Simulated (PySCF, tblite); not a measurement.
# CHAsO: diradical character, part 3 of 4

tblite 0.8.0 and PySCF 2.14.0. Atoms count from 0.

## 16. Diradical character: CASSCF and SC-NEVPT2/def2-TZVP (6,6), geometry of multiplicity 1

Job settings and geometry (Å):

```
{"job": {"kind": "cas", "basis": "def2-TZVP", "active": "natural", "max": 6, "thr": 0.006, "orbitals": "low"}, "charge": 0, "high_spin_multiplicity": 3}
As     1.767624    -0.120253    -0.012981
C     -0.204126     0.017863    -0.009954
O     -0.920875    -0.947863     0.002686
H     -0.622153     1.059798    -0.025360
```

Level: CASSCF and SC-NEVPT2/def2-TZVP spin states, gas phase.

What it wrote:

```text
start orbitals: natural orbitals of the high-spin HF determinant (converged)
active space: 6 electrons in 6 orbitals, 21 closed; orbitals optimised for multiplicities 1
macro   0  E = -2347.5055385954  dE =  0.000e+00  |g| = 1.795e-01
macro   1  E = -2347.5117199683  dE = -6.181e-03  |g| = 4.605e-02
macro   2  E = -2347.5125695535  dE = -8.496e-04  |g| = 1.656e-02
macro   3  E = -2347.5159271226  dE = -3.358e-03  |g| = 1.195e-01
macro   4  E = -2347.5093446844  step rejected
macro   5  E = -2347.5168522427  dE = -9.251e-04  |g| = 1.778e-01
macro   6  E = -2347.5184600372  dE = -1.608e-03  |g| = 1.788e-01
macro   7  E = -2347.5261524772  dE = -7.692e-03  |g| = 1.625e-01
macro   8  E = -2347.5332175922  dE = -7.065e-03  |g| = 4.472e-02
macro   9  E = -2347.5347741294  dE = -1.557e-03  |g| = 2.005e-02
macro  10  E = -2347.5350131682  dE = -2.390e-04  |g| = 1.327e-02
macro  11  E = -2347.5351451817  dE = -1.320e-04  |g| = 7.344e-03
macro  12  E = -2347.5351550319  dE = -9.850e-06  |g| = 4.420e-03
macro  13  E = -2347.5351579561  dE = -2.924e-06  |g| = 2.083e-03
macro  14  E = -2347.5351582118  dE = -2.557e-07  |g| = 5.636e-04
macro  15  E = -2347.5351582560  dE = -4.423e-08  |g| = 2.056e-04
CASSCF converged, mean energy = -2347.5351582560
2S+1 = 3  root 0  E(CAS) = -2347.55633978  E(NEVPT2) = -2348.11147699  occupations 1.986 1.921 1.002 1.000 0.077 0.014
2S+1 = 3  root 1  E(CAS) = -2347.33895555  E(NEVPT2) = -2347.90743253  occupations 1.984 1.608 1.023 1.000 0.369 0.015
2S+1 = 1  root 0  E(CAS) = -2347.53515826  E(NEVPT2) = -2348.07741315  occupations 1.975 1.921 1.020 0.982 0.077 0.025
2S+1 = 1  root 1  E(CAS) = -2347.49802863  E(NEVPT2) = -2348.07650703  occupations 1.985 1.933 1.836 0.169 0.073 0.004
2S+1 = 1  root 2  E(CAS) = -2347.48153330  E(NEVPT2) = -2348.04164604  occupations 1.958 1.914 1.851 0.192 0.073 0.013
D(spin-spin) = 0.2604 cm-1, E/D = 0.001
D(spin-orbit) = 114.5061 cm-1, D(total) = 114.7665 cm-1, E/D = 0.000
```

It took 3.8 s on 1 thread of Arm Neoverse V2, shared host; peak memory 0.43 GiB.

J and the spin gap of this run are not to be taken as properties: the orbitals were optimised for multiplicity 1 alone, so the other state lies too high.

## 17. Diradical character: HF/def2-TZVP, geometry of multiplicity 1

Job settings and geometry (Å):

```
{"job": {"kind": "bs", "xc": "HF", "basis": "def2-TZVP", "rks": true, "grid": 1}, "charge": 0, "high_spin_multiplicity": 3}
As     1.767624    -0.120253    -0.012981
C     -0.204126     0.017863    -0.009954
O     -0.920875    -0.947863     0.002686
H     -0.622153     1.059798    -0.025360
```

Level: HF/def2-TZVP high-spin, broken-symmetry and restricted single points, gas phase.

What it wrote:

```text
high-spin state, multiplicity 3
final grid: 40864 points
cycle   1  E = -2347.3873344114  dE = -5.115e-01  |g| = 5.038e-01  |ddm| = 1.358e+00
cycle   2  E = -2347.4432701534  dE = -5.594e-02  |g| = 4.563e-01  |ddm| = 5.371e-01
cycle   3  E = -2347.5167946281  dE = -7.352e-02  |g| = 5.116e-02  |ddm| = 2.460e-01
cycle   4  E = -2347.5208183517  dE = -4.024e-03  |g| = 2.592e-02  |ddm| = 9.558e-02
cycle   5  E = -2347.5218271405  dE = -1.009e-03  |g| = 1.319e-02  |ddm| = 4.514e-02
cycle   6  E = -2347.5222717717  dE = -4.446e-04  |g| = 8.492e-03  |ddm| = 2.956e-02
cycle   7  E = -2347.5224919836  dE = -2.202e-04  |g| = 6.867e-03  |ddm| = 1.590e-02
cycle   8  E = -2347.5226757124  dE = -1.837e-04  |g| = 6.256e-03  |ddm| = 1.261e-02
cycle   9  E = -2347.5230276811  dE = -3.520e-04  |g| = 4.962e-03  |ddm| = 2.757e-02
cycle  10  E = -2347.5234466762  dE = -4.190e-04  |g| = 2.137e-03  |ddm| = 6.347e-02
cycle  11  E = -2347.5234461279  dE =  5.484e-07  |g| = 1.439e-03  |ddm| = 4.609e-03
cycle  12  E = -2347.5234567495  dE = -1.062e-05  |g| = 6.609e-04  |ddm| = 6.191e-03
cycle  13  E = -2347.5234598679  dE = -3.118e-06  |g| = 3.633e-04  |ddm| = 5.436e-03
cycle  14  E = -2347.5234604179  dE = -5.501e-07  |g| = 1.556e-04  |ddm| = 2.053e-03
cycle  15  E = -2347.5234605366  dE = -1.187e-07  |g| = 5.314e-05  |ddm| = 1.030e-03
cycle  16  E = -2347.5234605456  dE = -8.954e-09  |g| = 2.546e-05  |ddm| = 2.033e-04
converged SCF energy = -2347.5234605456

broken-symmetry state, M_S = 0, start: spins of the second site flipped
final grid: 20168 points
cycle   1  E = -2347.5036458835  dE = -1.177e-02  |g| = 4.074e-02  |ddm| = 1.031e-01
cycle   2  E = -2347.5055725315  dE = -1.927e-03  |g| = 1.852e-02  |ddm| = 4.035e-02
cycle   3  E = -2347.5061950357  dE = -6.225e-04  |g| = 8.938e-03  |ddm| = 3.059e-02
cycle   4  E = -2347.5063052214  dE = -1.102e-04  |g| = 7.380e-03  |ddm| = 6.996e-03
cycle   5  E = -2347.5065296989  dE = -2.245e-04  |g| = 6.569e-03  |ddm| = 1.444e-02
cycle   6  E = -2347.5068063055  dE = -2.766e-04  |g| = 5.966e-03  |ddm| = 1.966e-02
cycle   7  E = -2347.5072785163  dE = -4.722e-04  |g| = 3.671e-03  |ddm| = 4.591e-02
cycle   8  E = -2347.5074359149  dE = -1.574e-04  |g| = 1.261e-03  |ddm| = 3.230e-02
cycle   9  E = -2347.5074484604  dE = -1.255e-05  |g| = 4.922e-04  |ddm| = 9.022e-03
cycle  10  E = -2347.5074493019  dE = -8.415e-07  |g| = 2.309e-04  |ddm| = 1.887e-03
cycle  11  E = -2347.5074494813  dE = -1.794e-07  |g| = 1.002e-04  |ddm| = 9.339e-04
cycle  12  E = -2347.5074495177  dE = -3.635e-08  |g| = 4.612e-05  |ddm| = 3.453e-04
cycle  13  E = -2347.5074495268  dE = -9.084e-09  |g| = 2.515e-05  |ddm| = 1.970e-04
converged SCF energy = -2347.5074495268

<S^2> high spin = 2.1059, broken symmetry = 1.1096
E(HS) - E(BS) = -3514.01 cm-1
J_noodleman = 3514.01 cm-1
J_unprojected = 1757.01 cm-1
J_yamaguchi = 3527.07 cm-1

restricted closed-shell singlet
final grid: 20168 points
cycle   1  E = -2347.4624374616  dE = -4.184e-03  |g| = 4.169e-02  |ddm| = 1.587e-01
cycle   2  E = -2347.4628536187  dE = -4.162e-04  |g| = 3.115e-02  |ddm| = 4.758e-02
cycle   3  E = -2347.4630305883  dE = -1.770e-04  |g| = 6.783e-03  |ddm| = 1.915e-02
cycle   4  E = -2347.4630784536  dE = -4.787e-05  |g| = 4.290e-03  |ddm| = 1.403e-02
cycle   5  E = -2347.4630911767  dE = -1.272e-05  |g| = 1.525e-03  |ddm| = 7.006e-03
cycle   6  E = -2347.4630946736  dE = -3.497e-06  |g| = 5.299e-04  |ddm| = 4.801e-03
cycle   7  E = -2347.4630950593  dE = -3.857e-07  |g| = 2.823e-04  |ddm| = 1.275e-03
cycle   8  E = -2347.4630952574  dE = -1.980e-07  |g| = 1.297e-04  |ddm| = 1.137e-03
cycle   9  E = -2347.4630953129  dE = -5.548e-08  |g| = 3.375e-05  |ddm| = 8.071e-04
cycle  10  E = -2347.4630953161  dE = -3.272e-09  |g| = 1.317e-05  |ddm| = 1.981e-04
converged SCF energy = -2347.4630953161
```

Wall time 2.1 s (1 thread of Arm Neoverse V2, shared host); peak memory 0.43 GiB.

From this job:

```csv
quantity,value
J (Yamaguchi),3527 cm⁻¹
"low less high spin, projected",21.2 kcal/mol
closed shell less high spin (no spin gap: the broken-symmetry state lies far lower),37.9 kcal/mol
```

## 18. Diradical character: BP86/def2-TZVP, geometry of multiplicity 1

Job settings and geometry (Å):

```
{"job": {"kind": "bs", "xc": "BP86", "basis": "def2-TZVP", "rks": true, "grid": 1}, "charge": 0, "high_spin_multiplicity": 3}
As     1.767624    -0.120253    -0.012981
C     -0.204126     0.017863    -0.009954
O     -0.920875    -0.947863     0.002686
H     -0.622153     1.059798    -0.025360
```

Level: BP86/def2-TZVP high-spin, broken-symmetry and restricted single points, gas phase.

What it wrote:

```text
high-spin state, multiplicity 3
final grid: 20168 points
cycle   1  E = -2350.0432529981  dE = -3.422e-02  |g| = 2.226e-01  |ddm| = 4.224e-01
cycle   2  E = -2349.9862266298  dE =  5.703e-02  |g| = 4.432e-01  |ddm| = 3.229e-01
cycle   3  E = -2350.0505716339  dE = -6.435e-02  |g| = 1.401e-01  |ddm| = 2.813e-01
cycle   4  E = -2350.0564021167  dE = -5.830e-03  |g| = 2.757e-02  |ddm| = 9.672e-02
cycle   5  E = -2350.0567647950  dE = -3.627e-04  |g| = 1.303e-02  |ddm| = 4.612e-02
cycle   6  E = -2350.0568883290  dE = -1.235e-04  |g| = 3.964e-03  |ddm| = 1.457e-02
cycle   7  E = -2350.0569010972  dE = -1.277e-05  |g| = 1.460e-03  |ddm| = 6.045e-03
cycle   8  E = -2350.0569024263  dE = -1.329e-06  |g| = 5.119e-04  |ddm| = 2.283e-03
cycle   9  E = -2350.0569025563  dE = -1.300e-07  |g| = 6.566e-05  |ddm| = 5.167e-04
cycle  10  E = -2350.0569025584  dE = -2.096e-09  |g| = 2.238e-05  |ddm| = 8.553e-05
converged SCF energy = -2350.0569025584

broken-symmetry state, M_S = 0, start: spins of the second site flipped
final grid: 20168 points
cycle   1  E = -2350.0466376569  dE = -2.592e-03  |g| = 9.849e-03  |ddm| = 7.913e-02
cycle   2  E = -2350.0465656130  dE =  7.204e-05  |g| = 1.656e-02  |ddm| = 2.934e-02
cycle   3  E = -2350.0467103826  dE = -1.448e-04  |g| = 5.990e-03  |ddm| = 2.204e-02
cycle   4  E = -2350.0467149734  dE = -4.591e-06  |g| = 5.468e-03  |ddm| = 7.143e-03
cycle   5  E = -2350.0467261239  dE = -1.115e-05  |g| = 1.261e-03  |ddm| = 3.296e-03
cycle   6  E = -2350.0467268641  dE = -7.402e-07  |g| = 3.339e-04  |ddm| = 1.166e-03
cycle   7  E = -2350.0467269505  dE = -8.643e-08  |g| = 1.518e-04  |ddm| = 5.378e-04
cycle   8  E = -2350.0467269780  dE = -2.749e-08  |g| = 3.494e-05  |ddm| = 3.667e-04
cycle   9  E = -2350.0467269806  dE = -2.573e-09  |g| = 1.472e-05  |ddm| = 1.407e-04
converged SCF energy = -2350.0467269806

<S^2> high spin = 2.0052, broken symmetry = 1.0056
E(HS) - E(BS) = -2233.28 cm-1
J_noodleman = 2233.28 cm-1
J_unprojected = 1116.64 cm-1
J_yamaguchi = 2234.25 cm-1

restricted closed-shell singlet
final grid: 20168 points
cycle   1  E = -2349.9472738035  dE =  7.360e-02  |g| = 4.318e-01  |ddm| = 1.933e+00
cycle   2  E = -2349.4082922870  dE =  5.390e-01  |g| = 1.509e+00  |ddm| = 2.079e+00
cycle   3  E = -2350.0011598596  dE = -5.929e-01  |g| = 3.262e-01  |ddm| = 1.168e+00
cycle   4  E = -2350.0075126976  dE = -6.353e-03  |g| = 2.416e-01  |ddm| = 2.848e-01
cycle   5  E = -2349.9902325553  dE =  1.728e-02  |g| = 1.618e-01  |ddm| = 1.815e+00
cycle   6  E = -2350.0217801865  dE = -3.155e-02  |g| = 1.012e-01  |ddm| = 1.882e+00
cycle   7  E = -2350.0246272301  dE = -2.847e-03  |g| = 8.710e-02  |ddm| = 5.637e-01
cycle   8  E = -2349.9887987541  dE =  3.583e-02  |g| = 1.790e-01  |ddm| = 1.829e+00
cycle   9  E = -2349.9927661531  dE = -3.967e-03  |g| = 1.643e-01  |ddm| = 1.134e+00
cycle  10  E = -2349.9862832865  dE =  6.483e-03  |g| = 1.773e-01  |ddm| = 6.370e-01
cycle  11  E = -2350.0248968474  dE = -3.861e-02  |g| = 6.992e-02  |ddm| = 1.862e+00
cycle  12  E = -2350.0078236586  dE =  1.707e-02  |g| = 1.236e-01  |ddm| = 1.584e+00
cycle  13  E = -2349.9873343578  dE =  2.049e-02  |g| = 1.837e-01  |ddm| = 9.983e-01
cycle  14  E = -2349.9848939475  dE =  2.440e-03  |g| = 2.005e-01  |ddm| = 3.820e-02
cycle  15  E = -2350.0246944695  dE = -3.980e-02  |g| = 7.733e-02  |ddm| = 1.887e+00
cycle  16  E = -2350.0236555418  dE =  1.039e-03  |g| = 9.094e-02  |ddm| = 4.424e-02
cycle  17  E = -2349.9857962779  dE =  3.786e-02  |g| = 1.889e-01  |ddm| = 1.883e+00
cycle  18  E = -2349.9887962750  dE = -3.000e-03  |g| = 1.710e-01  |ddm| = 1.593e-01
cycle  19  E = -2350.0248983047  dE = -3.610e-02  |g| = 7.888e-02  |ddm| = 1.873e+00
cycle  20  E = -2350.0222270951  dE =  2.671e-03  |g| = 1.094e-01  |ddm| = 1.783e-01
cycle  21  E = -2350.0197344144  dE =  2.493e-03  |g| = 1.416e-01  |ddm| = 9.808e-02
cycle  22  E = -2349.9839723085  dE =  3.576e-02  |g| = 2.160e-01  |ddm| = 1.882e+00
cycle  23  E = -2349.9796123659  dE =  4.360e-03  |g| = 2.367e-01  |ddm| = 1.406e-01
cycle  24  E = -2350.0101023843  dE = -3.049e-02  |g| = 1.134e-01  |ddm| = 1.139e+00
cycle  25  E = -2350.0249500725  dE = -1.485e-02  |g| = 7.234e-02  |ddm| = 1.492e+00
cycle  26  E = -2349.9825091119  dE =  4.244e-02  |g| = 2.137e-01  |ddm| = 1.889e+00
cycle  27  E = -2349.9872407883  dE = -4.732e-03  |g| = 1.757e-01  |ddm| = 4.872e-01
cycle  28  E = -2350.0233866697  dE = -3.615e-02  |g| = 9.290e-02  |ddm| = 1.787e+00
cycle  29  E = -2350.0248447589  dE = -1.458e-03  |g| = 7.770e-02  |ddm| = 1.235e-01
cycle  30  E = -2350.0226834996  dE =  2.161e-03  |g| = 1.041e-01  |ddm| = 1.181e-01
cycle  31  E = -2350.0234943207  dE = -8.108e-04  |g| = 8.592e-02  |ddm| = 6.559e-02
cycle  32  E = -2350.0262509294  dE = -2.757e-03  |g| = 5.546e-02  |ddm| = 2.492e-01
cycle  33  E = -2349.9824960282  dE =  4.375e-02  |g| = 2.158e-01  |ddm| = 1.882e+00
cycle  34  E = -2349.9826061886  dE = -1.102e-04  |g| = 2.161e-01  |ddm| = 1.124e-02
cycle  35  E = -2349.9822441643  dE =  3.620e-04  |g| = 2.173e-01  |ddm| = 2.563e-02
SCF not converged, last energy = -2349.9822441643
restart with level shift 0.3
final grid: 20168 points
cycle   1  E = -2350.0239699543  dE = -3.100e-03  |g| = 1.075e-01  |ddm| = 1.659e-01
cycle   2  E = -2350.0223151976  dE =  1.655e-03  |g| = 1.575e-01  |ddm| = 1.324e-01
cycle   3  E = -2350.0259137872  dE = -3.599e-03  |g| = 4.844e-02  |ddm| = 5.039e-02
cycle   4  E = -2350.0266237282  dE = -7.099e-04  |g| = 1.328e-02  |ddm| = 3.540e-02
cycle   5  E = -2350.0268210070  dE = -1.973e-04  |g| = 7.263e-03  |ddm| = 2.333e-02
cycle   6  E = -2350.0269550485  dE = -1.340e-04  |g| = 6.362e-03  |ddm| = 2.047e-02
cycle   7  E = -2350.0270652607  dE = -1.102e-04  |g| = 5.695e-03  |ddm| = 1.898e-02
cycle   8  E = -2350.0271298005  dE = -6.454e-05  |g| = 9.766e-03  |ddm| = 1.790e-02
cycle   9  E = -2350.0271860176  dE = -5.622e-05  |g| = 1.174e-02  |ddm| = 1.478e-02
cycle  10  E = -2350.0271561626  dE =  2.985e-05  |g| = 2.117e-02  |ddm| = 1.464e-02
...
cycle  60  E = -2350.0275857323  dE = -6.010e-08  |g| = 2.704e-04  |ddm| = 5.067e-04
cycle  61  E = -2350.0275857490  dE = -1.663e-08  |g| = 4.512e-04  |ddm| = 4.257e-04
cycle  62  E = -2350.0275857502  dE = -1.254e-09  |g| = 5.859e-04  |ddm| = 3.442e-04
cycle  63  E = -2350.0275857946  dE = -4.436e-08  |g| = 5.163e-04  |ddm| = 2.878e-04
cycle  64  E = -2350.0275858055  dE = -1.087e-08  |g| = 5.734e-04  |ddm| = 2.441e-04
cycle  65  E = -2350.0275858112  dE = -5.751e-09  |g| = 6.202e-04  |ddm| = 2.094e-04
cycle  66  E = -2350.0275859398  dE = -1.286e-07  |g| = 1.930e-04  |ddm| = 6.286e-04
cycle  67  E = -2350.0275859645  dE = -2.476e-08  |g| = 1.882e-04  |ddm| = 3.254e-04
cycle  68  E = -2350.0275859860  dE = -2.152e-08  |g| = 8.363e-05  |ddm| = 2.815e-04
cycle  69  E = -2350.0275859908  dE = -4.810e-09  |g| = 1.800e-04  |ddm| = 2.350e-04
cycle  70  E = -2350.0275859919  dE = -1.062e-09  |g| = 2.414e-04  |ddm| = 1.747e-04
SCF not converged, last energy = -2350.0275859919
```

Wall time 30 s (1 thread of Arm Neoverse V2, shared host); peak memory 0.43 GiB.

The closed-shell SCF did not converge, so its energy is left aside; the high-spin and broken-symmetry states did.

Key values:

| quantity | value |
| --- | --- |
| J (Yamaguchi) | 2234 cm⁻¹ |
| low less high spin, projected | 12.8 kcal/mol |

## 19. Diradical character: TPSSh/def2-TZVP, geometry of multiplicity 1

Job settings and geometry (Å):

```
{"job": {"kind": "bs", "xc": "TPSSh", "basis": "def2-TZVP", "rks": true, "grid": 2}, "charge": 0, "high_spin_multiplicity": 3}
As     1.767624    -0.120253    -0.012981
C     -0.204126     0.017863    -0.009954
O     -0.920875    -0.947863     0.002686
H     -0.622153     1.059798    -0.025360
```

Method: TPSSh/def2-TZVP high-spin, broken-symmetry and restricted single points, gas phase.

What it wrote:

```text
high-spin state, multiplicity 3
final grid: 40864 points
cycle   1  E = -2349.7251446969  dE = -2.414e-02  |g| = 1.715e-01  |ddm| = 3.062e-01
cycle   2  E = -2349.7140718154  dE =  1.107e-02  |g| = 2.429e-01  |ddm| = 1.852e-01
cycle   3  E = -2349.7297416945  dE = -1.567e-02  |g| = 8.602e-02  |ddm| = 1.462e-01
cycle   4  E = -2349.7323170608  dE = -2.575e-03  |g| = 1.572e-02  |ddm| = 5.156e-02
cycle   5  E = -2349.7324936397  dE = -1.766e-04  |g| = 9.372e-03  |ddm| = 2.607e-02
cycle   6  E = -2349.7326038898  dE = -1.103e-04  |g| = 3.831e-03  |ddm| = 1.383e-02
cycle   7  E = -2349.7326260109  dE = -2.212e-05  |g| = 8.893e-04  |ddm| = 7.977e-03
cycle   8  E = -2349.7326269792  dE = -9.683e-07  |g| = 3.080e-04  |ddm| = 1.908e-03
cycle   9  E = -2349.7326270527  dE = -7.348e-08  |g| = 5.544e-05  |ddm| = 4.928e-04
cycle  10  E = -2349.7326270554  dE = -2.706e-09  |g| = 2.621e-05  |ddm| = 1.040e-04
converged SCF energy = -2349.7326270554

broken-symmetry state, M_S = 0, start: spins of the second site flipped
final grid: 40864 points
cycle   1  E = -2349.7205708129  dE = -4.042e-03  |g| = 1.321e-02  |ddm| = 8.714e-02
cycle   2  E = -2349.7206858865  dE = -1.151e-04  |g| = 1.235e-02  |ddm| = 2.513e-02
cycle   3  E = -2349.7207408956  dE = -5.501e-05  |g| = 8.085e-03  |ddm| = 1.819e-02
cycle   4  E = -2349.7207670343  dE = -2.614e-05  |g| = 5.353e-03  |ddm| = 8.151e-03
cycle   5  E = -2349.7207789012  dE = -1.187e-05  |g| = 1.171e-03  |ddm| = 3.321e-03
cycle   6  E = -2349.7207807643  dE = -1.863e-06  |g| = 7.883e-04  |ddm| = 1.744e-03
cycle   7  E = -2349.7207816332  dE = -8.689e-07  |g| = 3.322e-04  |ddm| = 1.476e-03
cycle   8  E = -2349.7207817634  dE = -1.302e-07  |g| = 4.200e-05  |ddm| = 7.045e-04
cycle   9  E = -2349.7207817654  dE = -2.007e-09  |g| = 1.398e-05  |ddm| = 8.588e-05
converged SCF energy = -2349.7207817654

<S^2> high spin = 2.0093, broken symmetry = 1.0105
E(HS) - E(BS) = -2599.74 cm-1
J_noodleman = 2599.74 cm-1
J_unprojected = 1299.87 cm-1
J_yamaguchi = 2603.05 cm-1

restricted closed-shell singlet
final grid: 40864 points
cycle   1  E = -2349.6848496712  dE =  7.348e-03  |g| = 2.274e-01  |ddm| = 4.205e-01
cycle   2  E = -2349.5862186228  dE =  9.863e-02  |g| = 6.854e-01  |ddm| = 7.454e-01
cycle   3  E = -2349.6970011206  dE = -1.108e-01  |g| = 3.856e-02  |ddm| = 5.331e-01
cycle   4  E = -2349.6971758586  dE = -1.747e-04  |g| = 2.387e-02  |ddm| = 3.216e-02
cycle   5  E = -2349.6973244695  dE = -1.486e-04  |g| = 2.594e-03  |ddm| = 2.150e-02
cycle   6  E = -2349.6973266762  dE = -2.207e-06  |g| = 1.110e-03  |ddm| = 4.888e-03
cycle   7  E = -2349.6973269086  dE = -2.324e-07  |g| = 4.806e-04  |ddm| = 8.894e-04
cycle   8  E = -2349.6973269585  dE = -4.989e-08  |g| = 1.391e-04  |ddm| = 3.709e-04
cycle   9  E = -2349.6973269636  dE = -5.176e-09  |g| = 2.127e-05  |ddm| = 1.712e-04
converged SCF energy = -2349.6973269636
```

Run time: 14 s. Hardware: 1 thread of Arm Neoverse V2, shared host; peak memory 0.43 GiB.

From this job:

```
                                                                           quantity          value
                                                                      J (Yamaguchi)      2603 cm⁻¹
                                                      low less high spin, projected  15.0 kcal/mol
closed shell less high spin (no spin gap: the broken-symmetry state lies far lower)  22.2 kcal/mol
```

[end of part 3 of 4]
